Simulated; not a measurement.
# CH5Ge: atomisation energy from a Python script

Wanted for CH5Ge: an atomisation energy.

Program: the Python package of the program. Level of theory: PBE0+D3(BJ)/cc-pVDZ. These are calculated values, not measurements.

### 1 The system

Bond lengths: C1–Ge2 1.957 Å, C1–H3 1.154 Å, C1–H4 1.088 Å, C1–H5 1.156 Å, Ge2–H6 1.561 Å, Ge2–H7 1.575 Å. Angles: C1–Ge2–H6 111.8°, C1–Ge2–H7 108.8°, H6–Ge2–H7 109.4°, Ge2–C1–H3 107.7°, Ge2–C1–H4 109.2°, Ge2–C1–H5 107.3°, H3–C1–H4 116.6°, H3–C1–H5 104.5°, H4–C1–H5 111.1°.

Input file ch5ge.xyz:

```xyz
7

C    -0.21600   -0.83530   -0.18720
Ge    0.38770    0.80880    0.68590
H    -1.21930   -1.14020    0.29400
H     0.58410   -1.57240   -0.15360
H    -0.48870   -0.56630   -1.27780
H    -0.69180    1.93390    0.61370
H     1.70520    1.30360   -0.02070
```

### 2 The script

File tae_ch5ge.py:

```python
# -*- coding: utf-8 -*-
"""Atomisation energy of CH5Ge at the given geometry."""

from collections import Counter
import logging
import sys

import dft

logging.basicConfig(stream=sys.stdout, format="%(levelname)s:%(name)s:%(message)s")
log = logging.getLogger("calc")
log.setLevel(logging.INFO)


def total_energy(molecule, charge=0, unpaired=0):
    calc = molecule.calculation().basis(gaussian="cc-pVDZ").functional("pbe0", dispersion="d3bj")
    if charge:
        calc = calc.charge(charge)
    if unpaired:
        calc = calc.spin("collinear", total=unpaired)
    return calc.run(threads=1, backend="cpu").report["free_energy_ev"]


def main():
    molecule = dft.Crystal.molecule_from_extxyz("ch5ge.xyz")

    # unpaired electrons of the ground-state atoms
    unpaired = {"C": 2, "Ge": 2, "H": 1}
    counts = Counter(site.symbol for site in molecule.cartesian_sites)
    atom_energy = {s: total_energy(dft.Crystal.molecule().atom(s, (0, 0, 0)), 0, unpaired[s]) for s in counts}
    whole = total_energy(molecule, 0, 1)
    for s, e in atom_energy.items():
        log.info(f"{s:2s} x{counts[s]}  {e:14.5f} eV")
    log.info(f"CH5Ge: {whole:.5f} eV")
    split = sum(counts[s] * e for s, e in atom_energy.items()) - whole
    log.info(f"atomisation energy (no zero-point term): {split:.3f} eV, {split / sum(counts.values()):.3f} eV an atom")


if __name__ == "__main__":
    main()
```

### 3 What the engine is handed

The engine receives this input (first run):

```yaml
crystal:
  periodic: [false, false, false]
  atoms:
    - { symbol: C, position_ang: [0.0, 0.0, 0.0] }
basis:
  gaussian:
    orbitals: cc-pVDZ
hamiltonian:
  xc: pbe0
  dispersion: d3bj
magnetization:
  spin_polarized: true
  initial_magnetization: 2.0
```

### 4 Launch

Command:

```console
> python tae_ch5ge.py
```

The program printed:

```text
INFO:calc:C  x1     -1028.56355 eV
INFO:calc:Ge x1    -56507.91561 eV
INFO:calc:H  x5       -13.61358 eV
INFO:calc:CH5Ge: -57626.07827 eV
INFO:calc:atomisation energy (no zero-point term): 21.531 eV, 3.076 eV an atom
```

It took 2.4 s on 1 thread of Intel Xeon 6975P-C (Granite Rapids), shared host; peak memory 0.22 GiB.

### 5 What changed from run to run

The engine's inputs for the other runs:

Run 2, against run 1:

```diff
@@ -4 +4 @@
-    - { symbol: C, position_ang: [0.0, 0.0, 0.0] }
+    - { symbol: Ge, position_ang: [0.0, 0.0, 0.0] }
```

Run 3, against run 1:

```diff
@@ -4 +4 @@
-    - { symbol: C, position_ang: [0.0, 0.0, 0.0] }
+    - { symbol: H, position_ang: [0.0, 0.0, 0.0] }
@@ -13 +13 @@
-  initial_magnetization: 2.0
+  initial_magnetization: 1.0
```

Run 4, against run 1:

```diff
@@ -4 +4,7 @@
-    - { symbol: C, position_ang: [0.0, 0.0, 0.0] }
+    - { symbol: C, position_ang: [-0.216, -0.8353, -0.1872] }
+    - { symbol: Ge, position_ang: [0.3877, 0.8088, 0.6859] }
+    - { symbol: H, position_ang: [-1.2193, -1.1402, 0.294] }
+    - { symbol: H, position_ang: [0.5841, -1.5724, -0.1536] }
+    - { symbol: H, position_ang: [-0.4887, -0.5663, -1.2778] }
+    - { symbol: H, position_ang: [-0.6918, 1.9339, 0.6137] }
+    - { symbol: H, position_ang: [1.7052, 1.3036, -0.0207] }
@@ -13 +19 @@
-  initial_magnetization: 2.0
+  initial_magnetization: 1.0
```

### 6 The runs side by side

The 4 runs, in the order started:

```csv
run,system,unpaired or total moment,energy (eV),<S²>,SCF cycles,CPU time (s)
1,C,2,-1028.5635,2.00,10,0.06
2,Ge,2,-56507.9156,2.00,11,0.22
3,H,1,-13.6136,0.75,6,0.02
4,CH5Ge,1,-57626.0783,0.75,17,1.8
```

Totals carry meaning only in balanced differences at one level of theory.

### 7 Summary of results

| quantity | value |
| --- | --- |
| atomisation energy, no zero point | 21.531 eV |
| runs compared | 4 |

In words: Zero-point motion and spin-orbit terms of the atoms are left out, and both would lower it. 21.531 eV from the electronic energies, without the zero-point term. Notes:
- The geometry is a force-field or estimated start, not a minimum of this method, and the basis set is short of its limit. All parts are taken at fixed geometry, without zero-point energy.
- The species is open-shell (spin multiplicity 2).
